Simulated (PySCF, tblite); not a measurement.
# C₄H₉ClGeO: geometry, infrared bands and NMR shifts

Aim: predict the infrared bands and NMR shifts of C₄H₉ClGeO (`[Cl][GeH2][O]CC1CC1`).

Computed with tblite 0.8.0 and PySCF 2.14.0, with density-fitted response routines of our own, on a single molecule in the gas phase. Atoms count from 0, in the outputs and in this text.

## (1) The molecule as given

16 atoms, charge 0, multiplicity 1; geometry from: force field or distance geometry start.

Bonds of the start (Å): Cl0–Ge1 2.17, Ge1–O2 1.78, O2–C3 1.40, C3–C4 1.53, C4–C5 1.52, C5–C6 1.53, C6–C4 1.52, Ge1–H7 1.56, Ge1–H8 1.55, C3–H9 1.12, C3–H10 1.12, C4–H11 1.12, C5–H12 1.12, C5–H13 1.10, C6–H14 1.12, C6–H15 1.10.

## (2) Optimising the geometry with GFN2-xTB

Job settings and geometry (Å):

```
{"job": {"kind": "relax", "xc": "GFN2-xTB", "basis": "xTB"}, "charge": 0, "multiplicity": 1}
Cl     3.201400     1.557000     1.167300
Ge     2.829600     0.192500    -0.479000
O      1.116700     0.280500    -0.970700
C      0.337300    -0.400800    -0.032400
C     -1.132200    -0.350500    -0.440800
C     -2.146800    -0.491100     0.676900
C     -1.901900     0.871700     0.034200
H      3.195000    -1.251100    -0.023200
H      3.741900     0.577600    -1.665300
H      0.626500    -1.483000     0.009600
H      0.472900     0.032200     0.989000
H     -1.452200    -0.763900    -1.428300
H     -1.731300    -0.583000     1.715900
H     -3.096600    -0.965300     0.379000
H     -1.345900     1.589200     0.683700
H     -2.721900     1.197100    -0.627400
```

Started as:

```sh
OMP_NUM_THREADS=1 python probes_run.py task.json out
```

One launch serves the whole session: the jobs run in the order shown.

The program printed:

```text
step      E/eV     max force
  0    -645.39467    1.511
  1    -645.57043    0.956
  2    -645.72033    0.628
  3    -645.74403    0.414
  4    -645.78359    0.316
  5    -645.79389    0.297
  6    -645.80262    0.194
  7    -645.80707    0.215
  8    -645.81261    0.255
  9    -645.81682    0.190
 10    -645.82081    0.164
 11    -645.82512    0.184
 12    -645.83151    0.284
 13    -645.84006    0.315
 14    -645.84868    0.263
 15    -645.85474    0.170
 16    -645.85869    0.170
 17    -645.86232    0.179
 18    -645.86727    0.203
 19    -645.87377    0.208
 20    -645.88054    0.197
 21    -645.88597    0.198
 22    -645.89012    0.175
 23    -645.89394    0.211
 24    -645.89797    0.172
 25    -645.90187    0.144
 26    -645.90523    0.143
 27    -645.90826    0.142
 28    -645.91138    0.184
 29    -645.91442    0.187
 30    -645.91667    0.130
 31    -645.91788    0.068
 32    -645.91865    0.084
 33    -645.91948    0.079
 34    -645.92049    0.111
 35    -645.92170    0.121
 36    -645.92289    0.101
 37    -645.92385    0.097
 38    -645.92475    0.084
 39    -645.92556    0.082
 40    -645.92636    0.096
 41    -645.92715    0.078
 42    -645.92781    0.059
 43    -645.92821    0.046
 44    -645.92841    0.036
 45    -645.92853    0.026
 46    -645.92861    0.019
 47    -645.92869    0.024
 48    -645.92877    0.029
 49    -645.92885    0.027
 50    -645.92894    0.027
 51    -645.92902    0.022
 52    -645.92910    0.021
 53    -645.92916    0.021
 54    -645.92921    0.016
 55    -645.92925    0.019
 56    -645.92930    0.021
 57    -645.92937    0.034
 58    -645.92947    0.039
 59    -645.92960    0.030
 60    -645.92974    0.027
 61    -645.92987    0.028
 62    -645.93003    0.047
 63    -645.93025    0.059
 64    -645.93054    0.053
 65    -645.93087    0.052
 66    -645.93122    0.051
 67    -645.93164    0.052
 68    -645.93212    0.065
 69    -645.93258    0.045
 70    -645.93293    0.045
 71    -645.93317    0.042
 72    -645.93342    0.042
 73    -645.93375    0.048
 74    -645.93417    0.054
 75    -645.93452    0.048
 76    -645.93484    0.048
 77    -645.93512    0.052
 78    -645.93541    0.041
 79    -645.93564    0.042
 80    -645.93582    0.032
 81    -645.93598    0.039
 82    -645.93622    0.043
 83    -645.93655    0.066
 84    -645.93692    0.066
 85    -645.93722    0.039
 86    -645.93741    0.027
 87    -645.93754    0.025
 88    -645.93769    0.032
 89    -645.93787    0.031
 90    -645.93809    0.034
 91    -645.93822    0.047
 92    -645.93845    0.033
 93    -645.93863    0.028
 94    -645.93883    0.028
 95    -645.93905    0.042
 96    -645.93943    0.049
 97    -645.93999    0.066
 98    -645.94073    0.064
 99    -645.94139    0.049
100    -645.94175    0.031
101    -645.94189    0.039
102    -645.94208    0.040
103    -645.94227    0.033
104    -645.94268    0.032
105    -645.94278    0.025
106    -645.94293    0.017
107    -645.94303    0.018
108    -645.94312    0.023
109    -645.94320    0.028
110    -645.94331    0.026
111    -645.94346    0.031
112    -645.94378    0.045
113    -645.94419    0.089
114    -645.94534    0.143
115    -645.94644    0.260
116    -645.95239    0.369
117    -645.95040    0.348
118    -645.96933    0.421
119    -645.97511    0.369
120    -645.98113    0.237
121    -645.99000    0.355
122    -646.00000    0.151
123    -646.00622    0.237
124    -646.01060    0.517
125    -646.02144    0.243
126    -646.02674    0.125
127    -646.03167    0.133
128    -646.03208    0.146
129    -646.03397    0.068
130    -646.03466    0.067
131    -646.03551    0.056
132    -646.03606    0.059
133    -646.03659    0.057
134    -646.03703    0.049
135    -646.03738    0.043
136    -646.03757    0.023
137    -646.03765    0.019
138    -646.03771    0.016
139    -646.03775    0.013
140    -646.03779    0.013
141    -646.03783    0.018
142    -646.03786    0.019
143    -646.03790    0.014
144    -646.03794    0.017
145    -646.03799    0.015
146    -646.03805    0.022
147    -646.03813    0.025
148    -646.03823    0.024
149    -646.03838    0.032
150    -646.03860    0.039
151    -646.03893    0.056
152    -646.03932    0.058
153    -646.03966    0.043
154    -646.03988    0.038
155    -646.04005    0.034
156    -646.04023    0.043
157    -646.04041    0.037
158    -646.04055    0.022
159    -646.04063    0.016
160    -646.04068    0.016
161    -646.04071    0.014
162    -646.04074    0.012
163    -646.04075    0.009
```

Step by step: (not every step is listed)

```tsv
step	energy from step 0 (eV)	largest force (eV/Å)
0	0.0000	1.5115
1	-0.1758	0.9556
2	-0.3257	0.6282
3	-0.3494	0.4138
4	-0.3889	0.3161
5	-0.3992	0.2969
6	-0.4080	0.1944
7	-0.4124	0.2146
8	-0.4179	0.2553
23	-0.4993	0.2111
38	-0.5301	0.0838
53	-0.5345	0.0210
68	-0.5375	0.0646
83	-0.5419	0.0659
98	-0.5461	0.0641
113	-0.5495	0.0886
128	-0.6374	0.1461
143	-0.6432	0.0142
158	-0.6459	0.0220
159	-0.6460	0.0163
160	-0.6460	0.0161
161	-0.6460	0.0140
162	-0.6461	0.0121
163	-0.6461	0.0091
```

Close pairs (by a distance rule), those that changed most:

```tsv
bond	before (Å)	after (Å)	change (Å)
Cl0–Ge1	2.170	2.104	-0.066
Ge1–H7	1.557	1.498	-0.059
C5–H12	1.123	1.079	-0.043
Ge1–O2	1.784	1.744	-0.040
C6–H14	1.116	1.082	-0.034
C4–H11	1.117	1.083	-0.034
Ge1–H8	1.545	1.513	-0.032
C5–C6	1.527	1.498	-0.028
```

The next job starts from the end point, and lists it.

## (3) Vibrational analysis with GFN2-xTB

Job settings and geometry (Å):

```
{"job": {"kind": "ir", "xc": "GFN2-xTB", "basis": "xTB"}, "charge": 0, "multiplicity": 1}
Cl     2.587858     1.596370     1.207112
Ge     2.342281     0.489616    -0.565452
O      1.507400    -0.993130    -0.183510
C      0.267188    -1.153111     0.478717
C     -0.880858    -0.560463    -0.297988
C     -2.107974    -0.097931     0.424069
C     -1.164996     0.906792    -0.163911
H      3.638828    -0.074979    -1.060673
H      1.599281     1.340666    -1.571544
H      0.132151    -2.234535     0.596008
H      0.310879    -0.697161     1.475653
H     -1.007495    -1.004667    -1.277719
H     -2.134228    -0.203402     1.497958
H     -3.066773    -0.243184    -0.049726
H     -0.553671     1.481547     0.518670
H     -1.477468     1.456517    -1.039074
```

The program printed:

```text
mode    cm-1     km/mol
  1      44.2      0.13
  2      53.2      2.08
  3      83.1      2.68
  4     118.1      2.68
  5     231.8      6.16
  6     258.3     14.80
  7     356.3      0.70
  8     366.5     43.61
  9     440.4     31.78
 10     493.6     68.50
 11     522.0     71.78
 12     605.6     21.32
 13     677.2    271.67
 14     778.6    215.92
 15     799.6      0.56
 16     838.8      0.97
 17     879.0      2.69
 18     917.6      2.38
 19    1002.9      9.86
 20    1033.1     30.02
 21    1062.2    123.40
 22    1068.7      0.15
 23    1075.2      2.19
 24    1100.6      0.17
 25    1152.8      1.40
 26    1153.7      1.39
 27    1236.8      5.53
 28    1243.2      1.59
 29    1321.2      7.30
 30    1389.9      2.33
 31    1434.6      0.02
 32    1471.6      0.85
 33    1489.7      0.44
 34    1863.2    232.56
 35    1990.1    306.72
 36    2890.3     43.33
 37    2920.1     48.81
 38    3047.7     19.80
 39    3064.0     29.85
 40    3087.5      7.74
 41    3091.6     26.44
 42    3107.2     55.46
```

Which atoms move in the most intense modes:

```tsv
cm⁻¹	km/mol	atoms
494	68.5	H7 39 %, H8 33 %, O2 17 %
522	71.8	O2 39 %, C3 18 %, Ge1 11 %
677	271.7	H7 52 %, H8 42 %
779	215.9	H7 50 %, H8 48 %
1062	123.4	C3 34 %, O2 26 %, H14 13 %
1863	232.6	H8 96 %
1990	306.7	H7 96 %
3107	55.5	H12 36 %, H13 34 %, H15 15 %
```

## (4) Shielding tensors: PBE0/pcSseg-1

The job, as its differences from that of step 3:

```diff
@@ -1,2 +1,2 @@
-{"job": {"kind": "ir", "xc": "GFN2-xTB", "basis": "xTB"}, "charge": 0, "multiplicity": 1}
+{"job": {"kind": "nmr", "xc": "PBE0", "basis": "pcSseg-1"}, "charge": 0, "multiplicity": 1}
 Cl     2.587858     1.596370     1.207112
```

Method: GIAO PBE0/pcSseg-1 NMR shielding, non-relativistic, gas phase.

The program printed:

```text
coarse grid: 61880 points
cycle   1  E = -2769.1881641400  dE =  2.899e-01  |g| = 1.134e+00  |ddm| = 3.644e+00
cycle   2  E = -2768.9382990725  dE =  2.499e-01  |g| = 1.608e+00  |ddm| = 1.827e+00
cycle   3  E = -2769.3226727327  dE = -3.844e-01  |g| = 2.935e-01  |ddm| = 1.388e+00
cycle   4  E = -2769.3376104627  dE = -1.494e-02  |g| = 8.095e-02  |ddm| = 2.680e-01
cycle   5  E = -2769.3385767127  dE = -9.662e-04  |g| = 1.116e-02  |ddm| = 7.274e-02
cycle   6  E = -2769.3386036972  dE = -2.698e-05  |g| = 3.463e-03  |ddm| = 1.461e-02
cycle   7  E = -2769.3386064115  dE = -2.714e-06  |g| = 8.494e-04  |ddm| = 3.438e-03
final grid: 129176 points
cycle   8  E = -2769.3385805565  dE = -1.804e-08  |g| = 1.008e-03  |ddm| = 2.407e-03
cycle   9  E = -2769.3385804018  dE =  1.547e-07  |g| = 1.289e-03  |ddm| = 1.926e-03
cycle  10  E = -2769.3385808013  dE = -3.995e-07  |g| = 1.038e-04  |ddm| = 1.124e-03
cycle  11  E = -2769.3385808032  dE = -1.933e-09  |g| = 1.964e-05  |ddm| = 8.101e-05
cycle  12  E = -2769.3385808033  dE = -6.776e-11  |g| = 5.091e-06  |ddm| = 2.007e-05
converged SCF energy = -2769.3385808033

GIAO shielding tensors (ppm)
atom      isotropic    diamagn.    paramagn.     s11        s22        s33       span
  0 Cl     973.078    1149.070    -175.992    872.978   1011.208   1035.048    162.070
  1 Ge    1316.092    2756.394   -1440.303   1230.740   1301.695   1415.839    185.099
  2 O      260.088     401.852    -141.764    197.164    279.666    303.435    106.271
  3 C      112.923     242.933    -130.010     80.397    108.611    149.761     69.364
  4 C      170.638     252.134     -81.496    136.187    161.096    214.631     78.444
  5 C      184.270     255.262     -70.993    158.285    177.639    216.885     58.600
  6 C      179.617     251.633     -72.017    147.697    175.132    216.021     68.324
  7 H       26.253      27.530      -1.277     18.739     20.940     39.079     20.340
  8 H       25.446      29.122      -3.676     19.105     21.388     35.846     16.742
  9 H       26.972      29.049      -2.077     20.674     27.664     32.577     11.904
 10 H       28.658      31.388      -2.730     23.274     30.384     32.315      9.041
 11 H       30.638      32.486      -1.848     24.674     27.806     39.435     14.761
 12 H       31.641      31.840      -0.199     25.178     29.263     40.482     15.304
 13 H       31.219      30.650       0.569     25.070     26.487     42.100     17.030
 14 H       31.310      32.491      -1.180     25.514     28.438     39.978     14.464
 15 H       31.158      31.399      -0.240     25.398     27.013     41.064     15.665
```

Wall time 63 s (1 thread of Arm Neoverse N1, shared host); peak memory 1 GiB.

Shifts follow as δ = σ(reference) − σ, with reference shieldings (ppm) from runs at the same level and on the same kind of geometry: 1H TMS 31.72, 13C TMS 186.9, 17O H2O 336.1, 73Ge GeMe4 1331, 35Cl HCl 950. The references are single molecules in the gas phase, so shifts against H2O, NH3, PH3, H3PO4 or CFCl3 are not on the usual liquid scales and can be off by tens of ppm. Atoms listed in one row are averaged.

```tsv
atoms	environment	σ (ppm)	δ (ppm)
C3	sp3 CH2 bonded to O	112.9	74.0
C4	three-membered-ring carbon	170.6	16.3
C5, C6	three-membered-ring carbon	181.9	5.0
H7, H8	hydrogen on a germanium bonded to Cl, O	25.85	5.87
H9, H10	hydrogen on an sp3 CH2 bonded to O	27.81	3.90
H11	hydrogen on a three-membered-ring carbon	30.64	1.08
H13, H15	hydrogen on a three-membered-ring carbon	31.19	0.53
H12, H14	hydrogen on a three-membered-ring carbon	31.48	0.24
Cl0	chlorine bonded to Ge	973	-23
Ge1	germanium bonded to Cl, O, 2 H	1316	15
O2	oxygen bonded to C, Ge	260.1	76.0
```

The run also stored atomic charges by several schemes (e):

```tsv
atoms	Mulliken	IAO	Hirshfeld	ESP fit
Cl0	-0.34	-0.32	-0.15	-0.19
Ge1	0.73	0.90	0.43	0.37
O2	-0.72	-0.61	-0.24	-0.33
C3	0.20	-0.04	0.00	-0.23
C4	-0.35	-0.15	-0.05	0.08
C5, C6	-0.20	-0.30	-0.09	-0.30
```

Mayer bond orders: Cl0–Ge1 0.94, Ge1–O2 0.88, O2–C3 0.88, C3–C4 1.03, C4–C5 0.95, C5–C6 0.98, C6–C4 0.94.

Ring of atoms C4, C5, C6: NICS(0) -43.7, NICS(1) -8.8, NICS(1)zz -22.8 ppm (means of both faces).

In rings of three or four atoms NICS is ruled by the nearby σ bonds, so it says little on aromaticity.

## (5) Outcome

```
                                                               quantity                             value
                              strongest single infrared mode (GFN2-xTB)             1990 cm⁻¹, 307 km/mol
                                           zero-point energy (GFN2-xTB)                     74.0 kcal/mol
13C shifts against TMS (PBE0/pcSseg-1, means over atoms taken as alike)               74.0, 16.3, 5.0 ppm
 1H shifts against TMS (PBE0/pcSseg-1, means over atoms taken as alike)  5.87, 3.90, 1.08, 0.53, 0.24 ppm
                                35Cl shifts against HCl (PBE0/pcSseg-1)                           -23 ppm
                              73Ge shifts against GeMe4 (PBE0/pcSseg-1)                            15 ppm
                                 17O shifts against H2O (PBE0/pcSseg-1)                          76.0 ppm
```

**Reading.** Relaxing lowered the energy by 0.646 eV in 163 steps; the close pair that moved most is Cl0–Ge1, from 2.170 to 2.104 Å. No mode is imaginary among the 42: a minimum at this level. The strongest single mode, at 1990 cm⁻¹, moves mainly H7. GFN2-xTB is a fitted tight-binding method: band positions and strengths are rough. Its intensities can rank the bands wrongly. The most deshielded carbon is C3 (sp3 CH2 bonded to O), at 74.0 ppm: deshielded by the electronegative neighbour. At PBE0/pcSseg-1: The widest tensor belongs to Ge1: span 185 ppm, with a paramagnetic part of -1440 ppm. Spin-orbit coupling is left out, which matters for shieldings and couplings at and beside the heavy atoms.
